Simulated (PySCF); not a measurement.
**A base run of TcF2 (sextet) and its variants**

A base run and a few variants of its settings.

Computed with PySCF 2.14.0. Level: method and basis as typed in the scripts.

2 further runs of the same task are left out: 2 for a known fault of the program.

**1. The starting structure**

TcF2 (sextet): 3 atoms, charge 0, spin multiplicity 6.

Bond lengths: Tc1–F2 1.904 Å, Tc1–F3 1.904 Å. Angles: F2–Tc1–F3 180.0°.

**2. The run that the others are compared with**

Input file input.py:

```python
from pyscf import gto, scf, mp

mol = gto.M(
    atom='Tc 0 0 0; F 1.904 0 0; F -1.904 0 0',
    basis='crenbl',
    ecp={'Tc': 'crenbl', 'F': 'crenbl'},
    charge=0,
    spin=5,
    verbose=4,
)
mf = scf.UHF(mol)
mf.level_shift = 0.3
mf = mf.newton()
mf.kernel()
mp.MP2(mf).kernel()
mf.dip_moment()
print('orbital energies (hartree):', [e[max(0, n-3):n+3].round(4) for e, n in zip(mf.mo_energy, mol.nelec)])
```

On the command line:

```console
OMP_NUM_THREADS=1 python input.py
```

Its log is not repeated here.

It gives: E(SCF) = -127.684933 Eh, 3 macro-iterations, E(MP2) − E(SCF) = -0.47187 Eh, ⟨S²⟩ = 8.763, μ = 0.00 D (of the SCF density).

No search for the lowest state was made; open d or f shells can end in a higher solution. The sextet is typed in the script; nothing here shows that it is the ground state.

**3. Coordinates × 1.25**

Edit 1 changes geometry: coordinates × 1 → coordinates × 1.25.

input.py, as its differences from that of step 2:

```diff
@@ -3,3 +3,3 @@
 mol = gto.M(
-    atom='Tc 0 0 0; F 1.904 0 0; F -1.904 0 0',
+    atom='Tc 0 0 0; F 2.38 0 0; F -2.38 0 0',
     basis='crenbl',
```

On the command line:

```console
OMP_NUM_THREADS=1 python input.py
```

Output:

```text
PySCF version 2.14.0

[INPUT] verbose = 4
[INPUT] num. atoms = 3
[INPUT] num. electrons = 29
[INPUT] charge = 0
[INPUT] spin (= nelec alpha-beta = 2S) = 5
[INPUT] symmetry False subgroup None
[INPUT] Mole.unit = angstrom
[INPUT] Symbol           X                Y                Z      unit          X                Y                Z       unit  Magmom
[INPUT]  1 Tc     0.000000000000   0.000000000000   0.000000000000 AA    0.000000000000   0.000000000000   0.000000000000 Bohr   0.0
[INPUT]  2 F      2.380000000000   0.000000000000   0.000000000000 AA    4.497548176465   0.000000000000   0.000000000000 Bohr   0.0
[INPUT]  3 F     -2.380000000000   0.000000000000   0.000000000000 AA   -4.497548176465   0.000000000000   0.000000000000 Bohr   0.0

nuclear repulsion = 52.1395193112353
number of shells = 30
number of NR pGTOs = 72
number of NR cGTOs = 72
basis = crenbl
ecp = {'Tc': 'crenbl', 'F': 'crenbl'}

******** <class 'pyscf.soscf.newton_ah.SecondOrderUHF'> ********
method = SecondOrderUHF
initial guess = minao
damping factor = 0
level_shift factor = 0.3
DIIS = <class 'pyscf.scf.diis.CDIIS'>
diis_start_cycle = 1
diis_space = 8
diis_damp = 0
SCF conv_tol = 1e-09
SCF conv_tol_grad = None
SCF max_cycles = 50
direct_scf = True
direct_scf_tol = 1e-13
number electrons alpha = 17  beta = 12
******** <class 'pyscf.scf.uhf.UHF'> Newton solver flags ********
SCF tol = 1e-09
conv_tol_grad = None
max. SCF cycles = 50
direct_scf = True
direct_scf_tol = 1e-13
max_cycle_inner = 12
max_stepsize = 0.05
ah_start_tol = 1e+09
ah_level_shift = 0
ah_conv_tol = 1e-12
ah_lindep = 1e-14
ah_start_cycle = 1
ah_max_cycle = 40
ah_grad_trust_region = 2.5
kf_interval = 4
kf_trust_region = 5
canonicalization = True
Set conv_tol_grad to 3.16228e-05
[... the frontier-level lines of each cycle are left out ...]

Initial guess E= -127.302055254185  |g|= 1.11592
macro= 0  E= -127.610999216719  delta_E= -0.308944  |g|= 0.250273  3 KF 17 JK
macro= 1  E= -127.620723203372  delta_E= -0.00972399  |g|= 0.000130023  4 KF 16 JK
macro= 2  E= -127.620723204609  delta_E= -1.23694e-09  |g|= 2.53854e-05  1 KF 4 JK
macro= 3  E= -127.620723204609  delta_E= 0  |g|= 1.07732e-05  1 KF 2 JK
Canonicalize SCF orbitals
macro X = 4  E=-127.620723204609  |g|= 1.07732e-05  total 10 KF 44 JK
converged SCF energy = -127.620723204609  <S^2> = 8.7800216  2S+1 = 6.0099989

******** <class 'pyscf.mp.ump2.UMP2'> ********
nocc = (np.int64(17), np.int64(12)), nmo = (72, 72)
E(UMP2) = -128.088268513287  E_corr = -0.467545308677676
E(SCS-UMP2) = -128.057370715429  E_corr = -0.436647510819789
E_corr(same-spin) = -0.143546376453948
E_corr(oppo-spin) = -0.323998932223727
Dipole moment(X, Y, Z, Debye):  0.00000,  0.00000, -0.00000
orbital energies (hartree): [array([-0.5025, -0.4778, -0.4728, -0.0205,  0.0116,  0.0116]), array([-0.5134, -0.5111, -0.5111, -0.0279,  0.0277,  0.0277])]
```

Wall time 3.4 s (1 thread of Arm Neoverse N1, shared host).

Outcome: E(SCF) = -127.620723 Eh (+1.7472 eV from the base), 4 macro-iterations, E(MP2) − E(SCF) = -0.46755 Eh, ⟨S²⟩ = 8.780, μ = 0.00 D (of the SCF density).

**4. Initial guess chk**

Edit 2 changes initial guess: minao → chk.

input.py, as its differences from that of step 2:

```diff
@@ -11,2 +11,3 @@
 mf = scf.UHF(mol)
+mf.init_guess = 'chk'
 mf.level_shift = 0.3
```

On the command line:

```console
OMP_NUM_THREADS=1 python input.py
```

Output:

```text
PySCF version 2.14.0

[INPUT] verbose = 4
[INPUT] num. atoms = 3
[INPUT] num. electrons = 29
[INPUT] charge = 0
[INPUT] spin (= nelec alpha-beta = 2S) = 5
[INPUT] symmetry False subgroup None
[INPUT] Mole.unit = angstrom
[INPUT] Symbol           X                Y                Z      unit          X                Y                Z       unit  Magmom
[INPUT]  1 Tc     0.000000000000   0.000000000000   0.000000000000 AA    0.000000000000   0.000000000000   0.000000000000 Bohr   0.0
[INPUT]  2 F      1.904000000000   0.000000000000   0.000000000000 AA    3.598038541172   0.000000000000   0.000000000000 Bohr   0.0
[INPUT]  3 F     -1.904000000000   0.000000000000   0.000000000000 AA   -3.598038541172   0.000000000000   0.000000000000 Bohr   0.0

nuclear repulsion = 65.1743991390441
number of shells = 30
number of NR pGTOs = 72
number of NR cGTOs = 72
basis = crenbl
ecp = {'Tc': 'crenbl', 'F': 'crenbl'}

******** <class 'pyscf.soscf.newton_ah.SecondOrderUHF'> ********
method = SecondOrderUHF
initial guess = chk
damping factor = 0
level_shift factor = 0.3
DIIS = <class 'pyscf.scf.diis.CDIIS'>
diis_start_cycle = 1
diis_space = 8
diis_damp = 0
SCF conv_tol = 1e-09
SCF conv_tol_grad = None
SCF max_cycles = 50
direct_scf = True
direct_scf_tol = 1e-13
number electrons alpha = 17  beta = 12
******** <class 'pyscf.scf.uhf.UHF'> Newton solver flags ********
SCF tol = 1e-09
conv_tol_grad = None
max. SCF cycles = 50
direct_scf = True
direct_scf_tol = 1e-13
max_cycle_inner = 12
max_stepsize = 0.05
ah_start_tol = 1e+09
ah_level_shift = 0
ah_conv_tol = 1e-12
ah_lindep = 1e-14
ah_start_cycle = 1
ah_max_cycle = 40
ah_grad_trust_region = 2.5
kf_interval = 4
kf_trust_region = 5
canonicalization = True
Set conv_tol_grad to 3.16228e-05

[... the frontier-level lines of each cycle are left out ...]

Initial guess E= -127.45305462848  |g|= 1.04696
macro= 0  E= -127.682880283862  delta_E= -0.229826  |g|= 0.129073  3 KF 9 JK
macro= 1  E= -127.684932534  delta_E= -0.00205225  |g|= 0.000221472  3 KF 12 JK
macro= 2  E= -127.684932534  delta_E= 0  |g|= 1.20357e-05  1 KF 2 JK
Canonicalize SCF orbitals
macro X = 3  E=-127.684932534  |g|= 1.20357e-05  total 8 KF 27 JK
converged SCF energy = -127.684932534  <S^2> = 8.7629809  2S+1 = 6.0043254

******** <class 'pyscf.mp.ump2.UMP2'> ********
nocc = (np.int64(17), np.int64(12)), nmo = (72, 72)
E(UMP2) = -128.156806105747  E_corr = -0.471873571747148
E(SCS-UMP2) = -128.124826460165  E_corr = -0.439893926165103
E_corr(same-spin) = -0.145793492228625
E_corr(oppo-spin) = -0.326080079518523
Dipole moment(X, Y, Z, Debye): -0.00000, -0.00000, -0.00000
orbital energies (hartree): [array([-0.4768, -0.4768, -0.4189,  0.03  ,  0.03  ,  0.0722]), array([-0.5661, -0.5609, -0.5609,  0.0053,  0.0443,  0.0443])]
```

It took 2.9 s on 1 thread of Arm Neoverse N1, shared host.

Outcome: E(SCF) = -127.684933 Eh (no change), 3 macro-iterations, E(MP2) − E(SCF) = -0.47187 Eh, ⟨S²⟩ = 8.763, μ = 0.00 D (of the SCF density).

**5. Comparison**

| run | E(SCF) (hartree) | from base (eV) | cycles | gap, α spin (eV) | SCF dipole (D) | after the SCF |
| --- | --- | --- | --- | --- | --- | --- |
| base | -127.684933 | 0 | 3 macro | 12.22 | 0.00 | MP2 correlation -12.840 eV |
| coordinates × 1.25 | -127.620723 | +1.7472 | 4 macro | 12.31 | 0.00 | MP2 correlation -12.723 eV |
| initial guess chk | -127.684933 | 0.0000 | 3 macro | 12.22 | 0.00 | MP2 correlation -12.840 eV |

Distance from each run's final energy (log10 hartree) by cycle:

| run | cycle 1 | cycle 2 | cycle 3 | cycle 5 | cycle 8 | cycle 12 |
| --- | --- | --- | --- | --- | --- | --- |
| base | -2.7 | < -11 | < -11 | done | done | done |
| coordinates × 1.25 | -2.0 | -8.9 | < -11 | done | done | done |
| initial guess chk | -2.7 | < -11 | < -11 | done | done | done |

In words: With initial guess chk the SCF ends at the base energy. PySCF falls back to minao for a guess that it doesn't know or can't read, so that run repeats the base.
